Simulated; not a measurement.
# TiCl2: a series of runs

A sequence of runs on TiCl2, in the order made. Open shells can settle in several states, so each run is read by itself.

Computed with an electronic-structure code (DFT r2SCAN, scalar-relativistic, plane waves, PAW, unless a step's input says otherwise).

## 1. Starting point

The structure is cubic, space group Fm-3m (No. 225). Conventional cell: a = 5.820 Å, b = 5.820 Å, c = 5.820 Å, α = 90.00°, β = 90.00°, γ = 90.00°. Ti (site symmetry m-3m) has 8 Cl at 2.52 Å in its first shell of neighbours. Around Cl (site symmetry -43m) lie 4 Ti at 2.52 Å.

Coordinates:

```
CELL_PARAMETERS angstrom
0.00000 2.90988 2.90988
2.90988 0.00000 2.90988
5.81975 5.81975 0.00000
ATOMIC_POSITIONS crystal
Ti 0.00000 0.00000 0.00000
Cl 0.25000 0.25000 0.12500
Cl 0.75000 0.75000 0.37500
Ti 0.00000 0.00000 0.50000
Cl 0.25000 0.25000 0.62500
Cl 0.75000 0.75000 0.87500
```

## 2. Volume dafm0: 0.8 V/V0

input.yaml reads:

```yaml
crystal:
  lattice:
    - [0.0, 2.9098753619, 2.9098753619]
    - [2.9098753619, 0.0, 2.9098753619]
    - [5.8197507239, 5.8197507239, 0.0]
  atoms:
    - { symbol: Ti, position: [1.0, 0.0, 0.0], spin: 1.0 }
    - { symbol: Cl, position: [0.25, 0.25, 0.125] }
    - { symbol: Cl, position: [0.75, 0.75, 0.375] }
    - { symbol: Ti, position: [1.0, 0.0, 0.5], spin: -1.0 }
    - { symbol: Cl, position: [0.25, 0.25, 0.625] }
    - { symbol: Cl, position: [0.75, 0.75, 0.875] }
basis:
  ecutwfc: 500
kpoints:
  mp_grid: { grid: [8, 8, 4] }
hamiltonian:
  xc: r2scan
scf:
  occupations: { method: gaussian, width: 0.02 }
output:
  forces: true
  stress: true
  eigenvalues: true
  populations: true
  write_density: true
  write_potential: true
  elf: true
  volumetric_format: npy
magnetization:
  spin_polarized: true
```

Launch:

```sh
> dft run input.yaml --threads 1 --pin off --max-ram 2560MiB --backend cpu --events-out ev --progress --plain --runs-dir out
```

Log:

```text
Warning: RAYON_NUM_THREADS=1 ignored (pool sized by the plan → 1); use --threads N
Engine: dft, x86_64-unknown-linux-gnu
Pseudopotentials: kind: paw
Pseudopotential: Ti, paw, valence charge 12, recommended cutoff 500 eV (meta_gga), Ti.paw
Pseudopotential: Cl, paw, valence charge 7, recommended cutoff 500 eV (meta_gga), Cl.paw
Functional definition: r2SCAN
  parameter k0 = 0.174
  parameter k1 = 0.065
  parameter a1 = 4.9479
  exchange = r2scan_x(k0 = k0, k1 = k1, a1 = a1)
  correlation = r2scan_c
Crystal: 6 atoms, lattice volume = 98.556 Å³
Basis set: ecut = 500 eV, 2467 PW (Γ), exchange–correlation on 128×128×256 points (64 copies of the dense FFT grid, shifted against one another)
Bands: 33, of which v1, the nominal top of the filled ones, is band 26 counted from 1 (25 counted from 0)
Symmetry: 12 space group operations
Space group: R-3m (ITA 166), of the structure as read, at distance tolerance 4.6e-5 Å
Magnetic group: BNS 166.102 (UNI 1332), of the structure as read, at distance tolerance 4.6e-5 Å
k-points: 35 of 256
Non-local potential: Ti, projectors of the file, l = 0: 3, l = 1: 2, l = 2: 3, l = 3: 1
Non-local potential: Cl, projectors of the file, l = 0: 2, l = 1: 2, l = 2: 2
PAW form: soft (Blöchl's): semilocal exchange-correlation on the pseudo side does not see the compensation charge
PAW frozen core: Ti, regenerated for the run's functional (the file was generated under x = pbe(κ = 0.804, μ = 0.2195149727645171), c = pbe(β = 0.06672455060314922))
PAW frozen core: Cl, regenerated for the run's functional (the file was generated under x = pbe(κ = 0.804, μ = 0.2195149727645171), c = pbe(β = 0.06672455060314922))
PAW one-centre angular grid: Ti, 590 points (default); XC on 160 Gauss nodes
PAW one-centre angular grid: Cl, 302 points (default); XC on 160 Gauss nodes
Initial density: superposition of atomic densities (chi_scale 0.1, normalization cell, long waves kept (reshape's long-wave potential 0.00 eV rms))
Starting moments: Σ|m| = 2 μB on 2 of 6 sites
Starting magnetic order: antiferromagnet; a translation exchanges its spin sublattices: spin-degenerate at every k-point
Initial wavefunctions: pseudopotential atomic-orbital guess
Functional: x = r2scan, c = r2scan; τ floored in thin density (d = 2e-4 eV/Å³)
SCF iter   1: F=—  HF=-9349.295257 eV  |F-HF|=—  |Δ(HF+E_count)|=         —  Δρ=6.17e-2 (↑6.17e-2 ↓6.17e-2)  dr2=1.47e1  dr2_τ=1.30e-1  dr2_m=1.05e0  M=0.000 μB ∫|m|=3.379 μB  β_m=0.30  ethr=3.10e-3  ⟨swp⟩=6.3  Hψ=4857  notcnv=0
Mixer restart at iter 1: flushing history
preconditioner: auto → Resta (q_TF=auto, 2.453 Å⁻¹)  ε∞=7.2  [insulator: Δε(μ)=0.030 eV  Ē_g=9.042 eV  σ=0.020 eV  W_gap=0.69  n_scr=28 (ndim 8)  ℏωp=22.4 eV  f_vac=0.000  D(μ)=1.08/eV (n_scr^D=2)  ε∞_Penn≈7.2]
spin=Collinear: Resta preconditioning applied to the charge; magnetization (m = ρ↑ − ρ↓) channel mixes plain (no charge-response kernel on spin).
SCF iter   2: F=—  HF=-9350.588011 eV  |F-HF|=—  |Δ(HF+E_count)|=    1.29e0  Δρ=3.87e-2 (↑3.87e-2 ↓3.87e-2)  dr2=4.47e0  dr2_τ=3.19e-2  dr2_m=6.20e-1  M=0.000 μB ∫|m|=3.580 μB  β_m=0.30  ethr=3.10e-3  ⟨swp⟩=3.0  Hψ=2641  notcnv=0  defer=55  κ⁻¹=1.0e0(r=1)
SCF iter   3: F=—  HF=-9351.106710 eV  |F-HF|=—  |Δ(HF+E_count)|=   5.19e-1  Δρ=1.44e-2 (↑1.44e-2 ↓1.44e-2)  dr2=4.29e-1  dr2_τ=4.79e-3  dr2_m=7.57e-2  M=0.000 μB ∫|m|=3.723 μB  β_m=0.30  ethr=3.10e-3  ⟨swp⟩=3.0  Hψ=2648  notcnv=0  defer=58  κ⁻¹=2.8e-2(r=2)
SCF iter   4: F=—  HF=-9351.165936 eV  |F-HF|=—  |Δ(HF+E_count)|=   5.92e-2  Δρ=7.72e-3 (↑7.72e-3 ↓7.72e-3)  dr2=1.52e-1  dr2_τ=1.33e-3  dr2_m=9.33e-3  M=0.000 μB ∫|m|=3.796 μB  β_m=0.30  ethr=8.26e-4  ⟨swp⟩=2.3  Hψ=1714  notcnv=0  defer=58  κ⁻¹=5.5e-3(r=3)
SCF iter   5: F=—  HF=-9351.227703 eV  |F-HF|=—  |Δ(HF+E_count)|=         —  Δρ=2.12e-3 (↑2.12e-3 ↓2.12e-3)  dr2=1.94e-2  dr2_τ=2.74e-4  dr2_m=7.91e-4  M=0.000 μB ∫|m|=3.869 μB  β_m=0.30  ethr=2.92e-4  ⟨swp⟩=2.6  Hψ=2211  notcnv=0  defer=58
Mixer restart at iter 5: flushing history
SCF iter   6: F=—  HF=-9351.229233 eV  |F-HF|=—  |Δ(HF+E_count)|=   1.53e-3  Δρ=1.68e-3 (↑1.68e-3 ↓1.68e-3)  dr2=1.27e-2  dr2_τ=1.22e-4  dr2_m=4.66e-4  M=0.000 μB ∫|m|=3.871 μB  β_m=0.30  ethr=3.74e-5  ⟨swp⟩=2.0  Hψ=1566  notcnv=0  defer=58  κ⁻¹=1.0e0(r=1)
SCF iter   7: F=—  HF=-9351.232213 eV  |F-HF|=—  |Δ(HF+E_count)|=   2.98e-3  Δρ=4.96e-4 (↑4.96e-4 ↓4.96e-4)  dr2=9.91e-4  dr2_τ=7.98e-6  dr2_m=9.85e-6  M=0.000 μB ∫|m|=3.880 μB  β_m=0.30  ethr=2.44e-5  ⟨swp⟩=2.5  Hψ=1878  notcnv=0  defer=58  κ⁻¹=4.9e-3(r=2)
SCF iter   8: F=—  HF=-9351.232156 eV  |F-HF|=—  |Δ(HF+E_count)|=   5.67e-5  Δρ=3.74e-4 (↑3.74e-4 ↓3.74e-4)  dr2=4.53e-4  dr2_τ=5.89e-6  dr2_m=2.88e-5  M=0.000 μB ∫|m|=3.884 μB  β_m=0.30  ethr=1.91e-6  ⟨swp⟩=2.9  Hψ=2187  notcnv=0  defer=58  κ⁻¹=2.8e-3(r=3)
SCF iter   9: F=—  HF=-9351.232304 eV  |F-HF|=—  |Δ(HF+E_count)|=   1.48e-4  Δρ=2.48e-4 (↑2.48e-4 ↓2.48e-4)  dr2=2.76e-4  dr2_τ=1.88e-6  dr2_m=1.25e-5  M=0.000 μB ∫|m|=3.884 μB  β_m=0.30  ethr=8.70e-7  ⟨swp⟩=2.0  Hψ=2046  notcnv=0  defer=58  κ⁻¹=1.8e-3(r=4)
SCF iter  10: F=—  HF=-9351.232413 eV  |F-HF|=—  |Δ(HF+E_count)|=   1.09e-4  Δρ=6.17e-5 (↑6.17e-5 ↓6.17e-5)  dr2=4.98e-6  dr2_τ=2.31e-7  dr2_m=7.28e-7  M=0.000 μB ∫|m|=3.884 μB  β_m=0.30  ethr=5.31e-7  ⟨swp⟩=2.0  Hψ=1638  notcnv=0  defer=58  κ⁻¹=1.3e-4(r=5)
SCF iter  11: F=—  HF=-9351.232411 eV  |F-HF|=—  |Δ(HF+E_count)|=   1.95e-6  Δρ=4.04e-5 (↑4.04e-5 ↓4.04e-5)  dr2=1.61e-6  dr2_τ=8.35e-8  dr2_m=4.36e-7  M=0.000 μB ∫|m|=3.884 μB  β_m=0.30  ethr=9.58e-9  ⟨swp⟩=2.0  Hψ=2030  notcnv=0  defer=58  κ⁻¹=4.5e-5(r=6)
SCF iter  12: F=—  HF=-9351.232419 eV  |F-HF|=—  |Δ(HF+E_count)|=   7.47e-6  Δρ=1.10e-5 (↑1.10e-5 ↓1.10e-5)  dr2=1.48e-7  dr2_τ=4.76e-9  dr2_m=3.44e-8  M=0.000 μB ∫|m|=3.884 μB  β_m=0.30  ethr=3.09e-9  ⟨swp⟩=2.0  Hψ=2005  notcnv=0  defer=58  κ⁻¹=7.5e-6(r=7)
SCF iter  13: F=—  HF=-9351.232419 eV  |F-HF|=—  |Δ(HF+E_count)|=   4.53e-7  Δρ=5.86e-6 (↑5.86e-6 ↓5.86e-6)  dr2=6.55e-8  dr2_τ=9.60e-10  dr2_m=9.72e-9  M=0.000 μB ∫|m|=3.883 μB  β_m=0.30  ethr=2.86e-10  ⟨swp⟩=2.0  Hψ=1785  notcnv=0  defer=58  κ⁻¹=6.2e-7(r=8)
SCF iter  14: F=-9351.232419 eV  HF=-9351.232419 eV  |F-HF|=5.78e-10  |Δ(HF+E_count)|=   6.53e-8  Δρ=8.10e-7 (↑8.10e-7 ↓8.10e-7)  dr2=1.49e-9  dr2_τ=7.14e-11  dr2_m=1.63e-10  M=0.000 μB ∫|m|=3.883 μB  ethr=1.26e-10  ⟨swp⟩=12.8  Hψ=7710  notcnv=0
SCF 1 converged in 14 iterations: F = -9351.232419 eV  dr2 = 1.49e-9
WARN: an SCF from ferromagnetic starting moments (-1.63, 0.00, 0.00, -1.63, 0.00, 0.00 Bohr magnetons, atom by atom) was not made, by what the run has read of turns of its moments that order reads lower: the deck asks for what bars it, or types moments that do (magnetization.spin_polarized, in the input reference, names some of the keys), or the run goes by scf.lower_state_search: light, the default, which as a rule tries one only behind a close that has lost an order of both signs, or on which an open d or half-filled 4f shell of a PAW file has lost a moment that was set nearer to Hund's than to what is left; or, under a Hubbard U, one that names an f shell that the input leaves bare beside given moments, or a larger moment for a shell of low spin that is given one. standard, with a start from the atoms, tries one behind each close (in a relaxation, ahead of its steps or at their end). To set out from that order, type those moments (crystal.atoms[].spin; where shells were raised to Hund's moment, beside crystal.symmetry.detect: false) under scf.lower_state_search: light. The bands of the close that named these starting moments, or of the one ahead of a search that led to it (under cold or Methfessel-Paxton smearing those of the Gaussian ahead of it) read a cost of -32.69 meV for the turn to them, carried on from a small turn (-32.69 by the pairs of d shells alone)
this state was not tested for a lower state beside it, because the mixer in use, unlike msr1, does not test its closes by its own steps (another_mixer; see scf.mixing.algorithm and scf.lower_state_search)
SCF converged after 14 iterations
Magnetization: 0.0000 μB (26.0000 up, 26.0000 down)
Absolute magnetization: 3.8791 μB (∫|ρ↑−ρ↓|, with the PAW one-centre terms)
Spin contamination: 1.9829 ħ² per cell (⟨S²⟩ above its minimum at these occupations)
Per-site moments (μB) at R_I (Å): [(1.4500943515994105, 1.0395107189183672), (0.007096730232480657, 1.0395107189183674), (-0.007096730232480771, 1.0395107189183674), (-1.4500943515994107, 1.0395107189183674), (-0.007096730232480567, 1.0395107189183674), (0.0070967302324806, 1.0395107189183672)]
Free energy (F): -9351.232419 eV
Harris-Foulkes:  -9351.232419 eV  (|F-HF|=5.78e-10)
Internal energy: -9351.232419 eV  (E = F + TS)
E sigma→0 (E₀):  -9351.232419 eV
Fermi energy:    11.956079 eV
--- Per-component energies (eV) ---
  E_band       = -346.921423
  E_kinetic    = 1214.488556
  E_local      = -2679.998554  (includes V_loc(G=0)·N_el)
  E_nonlocal   = 140.207504
  E_hartree    = 1049.066277
  E_xc         = -611.550476
  E_vxc        = -814.898587  (∫ρ·V_xc dr)
  E_paw        = -4786.167626  (= ΣΔE_a)
  E_vpaw       = -349.884434  (= ΣTr[D̂ρ^β])
  E_aug_tail   = 0.000396  (compensation charges beyond the density's cutoff)
  E_vtau       = 45.031045  (kinetic-family band-sum trace: ∫τ·v_τ [+ j·A + Jᵃ·Aᵃ] dr)
  E_ewald      = -3676.225954
  E_core_change = -1.052541  (= ΣΔE_core)
  E_smearing   = -0.000000  (= −TS)
  E_closure    = 0.000000  (closes the sum)
  Σ components = -9351.232419   (vs F -9351.232419, Δ=0.00e0)
--- Forces (eV/Å), atoms counted from 1 ---
  atom   1  Ti     0.00000000    -0.00000000     0.00000000
  atom   2  Cl    -0.03227220    -0.03227220     0.03227220
  atom   3  Cl     0.03227220     0.03227220    -0.03227220
  atom   4  Ti     0.00000000    -0.00000000     0.00000000
  atom   5  Cl    -0.03227220    -0.03227220     0.03227220
  atom   6  Cl     0.03227220     0.03227220    -0.03227220
  max |Σ_I F_I| component: 1.39e-17 eV/Å
--- Stress (GPa, compression-positive) ---
       21.436099       0.086008      -0.086008
        0.086008      21.436099      -0.086008
       -0.086008      -0.086008      21.436099
  P = ⅓ Tr σ = 21.4361 GPa (214.361 kbar)
--- Band table (eV; the first three rows and the last of 70) ---
  k-point 0 ↑: bands = ["-48.3110", "-46.6013", "-23.7058", "-23.6724", "-23.6724", "-21.9372", "-21.8768", "-21.8768", "-8.4645", "-7.0481", "-6.8018", "-5.2388", "3.7053", "3.7082", "3.7082", "4.7004", "4.7004", "5.0986", "5.3162", "5.5653", "5.5653", "7.4986", "7.5006", "7.5006", "10.6134", "10.6134", "13.1026", "13.1026", "13.4841", "14.7629", "14.7629", "15.2615", "15.4147"]
  k-point 1 ↑: bands = ["-48.3110", "-46.6013", "-23.7057", "-23.6725", "-23.6725", "-21.9375", "-21.8768", "-21.8768", "-8.3409", "-7.5047", "-6.3381", "-5.3999", "3.8008", "3.8008", "3.9272", "4.4407", "4.4407", "4.8876", "5.6372", "5.9167", "5.9167", "7.1348", "7.1994", "7.1994", "10.7560", "10.7560", "13.2594", "13.2594", "13.3359", "14.3548", "14.5568", "14.5568", "15.2146"]
  k-point 2 ↑: bands = ["-48.3110", "-46.6013", "-23.7056", "-23.6725", "-23.6725", "-21.9377", "-21.8768", "-21.8768", "-8.0108", "-7.9823", "-5.8148", "-5.8059", "4.0325", "4.0325", "4.0978", "4.0978", "4.4155", "4.4450", "6.3121", "6.3882", "6.5253", "6.5253", "6.5968", "6.5968", "10.8865", "10.8865", "13.2942", "13.4670", "13.4670", "13.7370", "14.3118", "14.3118", "15.1192"]
  k-point 34 ↓: bands = ["-48.3096", "-46.5998", "-23.7007", "-23.6985", "-23.6894", "-21.9311", "-21.9090", "-21.8973", "-6.9851", "-6.9726", "-6.6794", "-6.6734", "2.8886", "2.9214", "3.2606", "3.4053", "5.1697", "5.1882", "5.3420", "5.3532", "7.1196", "7.1285", "7.9070", "7.9472", "11.0076", "11.0754", "13.1682", "13.2482", "13.5806", "13.9493", "14.1102", "14.2234", "14.4529"]
--- Löwdin populations: 6 sites ---
  site symbol       q [e]    m [muB]
     0     Ti     11.2963     1.9098
     1     Cl      7.2835    -0.0099
     2     Cl      7.2835     0.0099
     3     Ti     11.2963    -1.9098
     4     Cl      7.2835     0.0099
     5     Cl      7.2835    -0.0099
  spilling = 0.005257 (of n_electrons = 52.000000)
```

Caution: the run may have ended on a state that is not the lowest.

It took 32 s on 1 thread of Intel Xeon at 2.70GHz, shared host; peak memory 0.84 GiB.

Density in a lattice plane of the grid's cell (edges 4.12 and 8.23 Å, at 0.000 of the third edge), which holds Ti.

Ten even steps from '0' (0.16 e/Å³) to '9' (10.27 e/Å³):
```
673000000002
011000000000
000000000000
000000000000
000000000000
000000000000
000000000000
000000000011
620000000037
972000000027
673000000002
011000000000
000000000000
000000000000
000000000000
000000000000
000000000000
000000000011
620000000037
972000000027
```
Columns run along the first of these edges and rows up along the second, over one cell in 12 and 20 even steps from the bottom left corner. Atoms in the plane (fractional): Ti at (0.00, 1.00), Ti at (1.00, 0.50).

ELF in the same plane.

Ten even steps from ' ' (0.00) to '@' (0.83):
```
++++##::..--++++==..::**
==**++....**@@@@@@##::..
    ..    ==@@@@@@@@##::
..::====::..++@@@@@@%%==
..==%%@@%%==..==%%@@%%==
..==%%@@@@@@++..::====::
  ::##@@@@@@@@==    ..  
==..::##@@@@@@**....++**
++**::..==++++--..::##++
  ==**..  ......  ..**==
++++##::..--++++==..::**
==**++....**@@@@@@##::..
    ..    ==@@@@@@@@##::
..::====::..++@@@@@@%%==
..==%%@@%%==..==%%@@%%==
..==%%@@@@@@++..::====::
  ::##@@@@@@@@==    ..  
==..::##@@@@@@**....++**
++**::..==++++--..::##++
  ==**..  ......  ..**==
```
Columns run along the first of these edges and rows up along the second, over one cell in 12 and 20 even steps from the bottom left corner. Atoms in the plane (fractional): Ti at (0.00, 1.00), Ti at (1.00, 0.50).

Both are smooth fields of the valence electrons: close to the nuclei they are not physical.

Spin density (up less down) in a lattice plane of the grid's cell (edges 4.12 and 8.23 Å, at 0.000 of the third edge), which holds Ti.

Ten even steps from '0' (-1.45 e/Å³) to '9' (1.45 e/Å³):
```
776555545555
555555544555
555555544455
555555544455
555555544444
444555444444
444555444444
444455444444
244445444432
014444544441
223444454444
444444455444
444444455544
444444455544
544444555555
555444555555
555444555555
555544555555
755554555567
985555455558
```
Columns run along the first of these edges and rows up along the second, over one cell in 12 and 20 even steps from the bottom left corner. Atoms in the plane (fractional): Ti at (0.00, 1.00), Ti at (1.00, 0.50).

Outside the cores ELF peaks at 0.90 in the shell around Cl, 0.8 Å from Cl.

## 3. Volume dafm0: 0.86 V/V0

Edit input.yaml of step 2 so:

```diff
@@ -2,5 +2,5 @@
   lattice:
-    - [0.0, 2.9098753619, 2.9098753619]
-    - [2.9098753619, 0.0, 2.9098753619]
-    - [5.8197507239, 5.8197507239, 0.0]
+    - [0.0, 2.9808757599, 2.9808757599]
+    - [2.9808757599, 0.0, 2.9808757599]
+    - [5.9617515198, 5.9617515198, 0.0]
   atoms:
@@ -25,6 +25,2 @@
   populations: true
-  write_density: true
-  write_potential: true
-  elf: true
-  volumetric_format: npy
 magnetization:
```

Launch:

```sh
> dft run input.yaml --threads 1 --pin off --max-ram 2560MiB --backend cpu --events-out ev --progress --plain --runs-dir out
```

Log, cut to the lines that bear on the results:

```text
Warning: RAYON_NUM_THREADS=1 ignored (pool sized by the plan → 1); use --threads N
[...]
Pseudopotentials: kind: paw
Pseudopotential: Ti, paw, valence charge 12, recommended cutoff 500 eV (meta_gga), Ti.paw
Pseudopotential: Cl, paw, valence charge 7, recommended cutoff 500 eV (meta_gga), Cl.paw
Functional definition: r2SCAN
[...]
Crystal: 6 atoms, lattice volume = 105.948 Å³
Basis set: ecut = 500 eV, 2713 PW (Γ), exchange–correlation on 128×128×256 points (64 copies of the dense FFT grid, shifted against one another)
[...]
WARN: an SCF from ferromagnetic starting moments (-1.66, 0.00, 0.00, -1.66, 0.00, 0.00 Bohr magnetons, atom by atom) was not made, by what the run has read of turns of its moments that order reads lower: the deck asks for what bars it, or types moments that do [...]
  atom   6  Cl     0.02335327     0.02335327    -0.02335327
[...]
--- Stress (GPa, compression-positive) ---
       12.386279       0.074442      -0.074442
        0.074442      12.386279      -0.074442
       -0.074442      -0.074442      12.386279
  P = ⅓ Tr σ = 12.3863 GPa (123.863 kbar)
--- Band table (eV; the first three rows and the last of 70) ---
[...]
--- Löwdin populations: 6 sites ---
  site symbol       q [e]    m [muB]
     0     Ti     11.2223     1.9417
     1     Cl      7.3289    -0.0108
     2     Cl      7.3289     0.0108
     3     Ti     11.2223    -1.9417
     4     Cl      7.3289     0.0108
     5     Cl      7.3289    -0.0108
  spilling = 0.004616 (of n_electrons = 52.000000)
```

Caution: the run may have ended on a state that is not the lowest.

It took 37 s on 1 thread of Intel Xeon at 2.70GHz, shared host; peak memory 0.85 GiB.

## 4. Volume dafm0: 0.92 V/V0

Edit input.yaml of step 3 so:

```diff
@@ -2,5 +2,5 @@
   lattice:
-    - [0.0, 2.9808757599, 2.9808757599]
-    - [2.9808757599, 0.0, 2.9808757599]
-    - [5.9617515198, 5.9617515198, 0.0]
+    - [0.0, 3.0486460177, 3.0486460177]
+    - [3.0486460177, 0.0, 3.0486460177]
+    - [6.0972920354, 6.0972920354, 0.0]
   atoms:
```

Launch:

```sh
> dft run input.yaml --threads 1 --pin off --max-ram 2560MiB --backend cpu --events-out ev --progress --plain --runs-dir out
```

Log, cut to the lines that bear on the results:

```text
Warning: RAYON_NUM_THREADS=1 ignored (pool sized by the plan → 1); use --threads N
[...]
Pseudopotentials: kind: paw
Pseudopotential: Ti, paw, valence charge 12, recommended cutoff 500 eV (meta_gga), Ti.paw
Pseudopotential: Cl, paw, valence charge 7, recommended cutoff 500 eV (meta_gga), Cl.paw
Functional definition: r2SCAN
[...]
Crystal: 6 atoms, lattice volume = 113.339 Å³
Basis set: ecut = 500 eV, 2917 PW (Γ), exchange–correlation on 128×128×256 points (64 copies of the dense FFT grid, shifted against one another)
[...]
WARN: an SCF from ferromagnetic starting moments (-1.69, 0.00, 0.00, -1.69, 0.00, 0.00 Bohr magnetons, atom by atom) was not made, by what the run has read of turns of its moments that order reads lower: the deck asks for what bars it, or types moments that do [...]
  atom   6  Cl     0.01707064     0.01707064    -0.01707064
[...]
--- Stress (GPa, compression-positive) ---
        5.946800       0.063558      -0.063558
        0.063558       5.946800      -0.063558
       -0.063558      -0.063558       5.946800
  P = ⅓ Tr σ = 5.9468 GPa (59.468 kbar)
--- Band table (eV; the first three rows and the last of 70) ---
[...]
--- Löwdin populations: 6 sites ---
  site symbol       q [e]    m [muB]
     0     Ti     11.1566     1.9657
     1     Cl      7.3677    -0.0115
     2     Cl      7.3677     0.0115
     3     Ti     11.1566    -1.9657
     4     Cl      7.3677     0.0115
     5     Cl      7.3677    -0.0115
  spilling = 0.004151 (of n_electrons = 52.000000)
```

Caution: the run may have ended on a state that is not the lowest.

Wall time 34 s (1 thread of Intel Xeon at 2.70GHz, shared host); peak memory 0.86 GiB.

## 5. Volume dafm0: 0.96 V/V0

Edit input.yaml of step 4 so:

```diff
@@ -2,5 +2,5 @@
   lattice:
-    - [0.0, 3.0486460177, 3.0486460177]
-    - [3.0486460177, 0.0, 3.0486460177]
-    - [6.0972920354, 6.0972920354, 0.0]
+    - [0.0, 3.0922039886, 3.0922039886]
+    - [3.0922039886, 0.0, 3.0922039886]
+    - [6.1844079772, 6.1844079772, 0.0]
   atoms:
```

Launch:

```sh
> dft run input.yaml --threads 1 --pin off --max-ram 2560MiB --backend cpu --events-out ev --progress --plain --runs-dir out
```

Log, cut to the lines that bear on the results:

```text
Warning: RAYON_NUM_THREADS=1 ignored (pool sized by the plan → 1); use --threads N
[...]
Pseudopotentials: kind: paw
Pseudopotential: Ti, paw, valence charge 12, recommended cutoff 500 eV (meta_gga), Ti.paw
Pseudopotential: Cl, paw, valence charge 7, recommended cutoff 500 eV (meta_gga), Cl.paw
Functional definition: r2SCAN
[...]
Crystal: 6 atoms, lattice volume = 118.267 Å³
Basis set: ecut = 500 eV, 2961 PW (Γ), exchange–correlation on 128×128×256 points (64 copies of the dense FFT grid, shifted against one another)
[...]
WARN: an SCF from ferromagnetic starting moments (-1.71, 0.00, 0.00, -1.71, 0.00, 0.00 Bohr magnetons, atom by atom) was not made, by what the run has read of turns of its moments that order reads lower: the deck asks for what bars it, or types moments that do [...]
  atom   6  Cl     0.01395088     0.01395088    -0.01395088
[...]
--- Stress (GPa, compression-positive) ---
        2.700127       0.057030      -0.057030
        0.057030       2.700127      -0.057030
       -0.057030      -0.057030       2.700127
  P = ⅓ Tr σ = 2.7001 GPa (27.001 kbar)
--- Band table (eV; the first three rows and the last of 70) ---
[...]
--- Löwdin populations: 6 sites ---
  site symbol       q [e]    m [muB]
     0     Ti     11.1169     1.9784
     1     Cl      7.3906    -0.0119
     2     Cl      7.3906     0.0119
     3     Ti     11.1169    -1.9784
     4     Cl      7.3906     0.0119
     5     Cl      7.3906    -0.0119
  spilling = 0.003917 (of n_electrons = 52.000000)
```

Caution: the run may have ended on a state that is not the lowest.

Run time: 38 s. Hardware: 1 thread of Intel Xeon at 2.70GHz, shared host; peak memory 0.87 GiB.

(Part 1 of 2 ends here.)
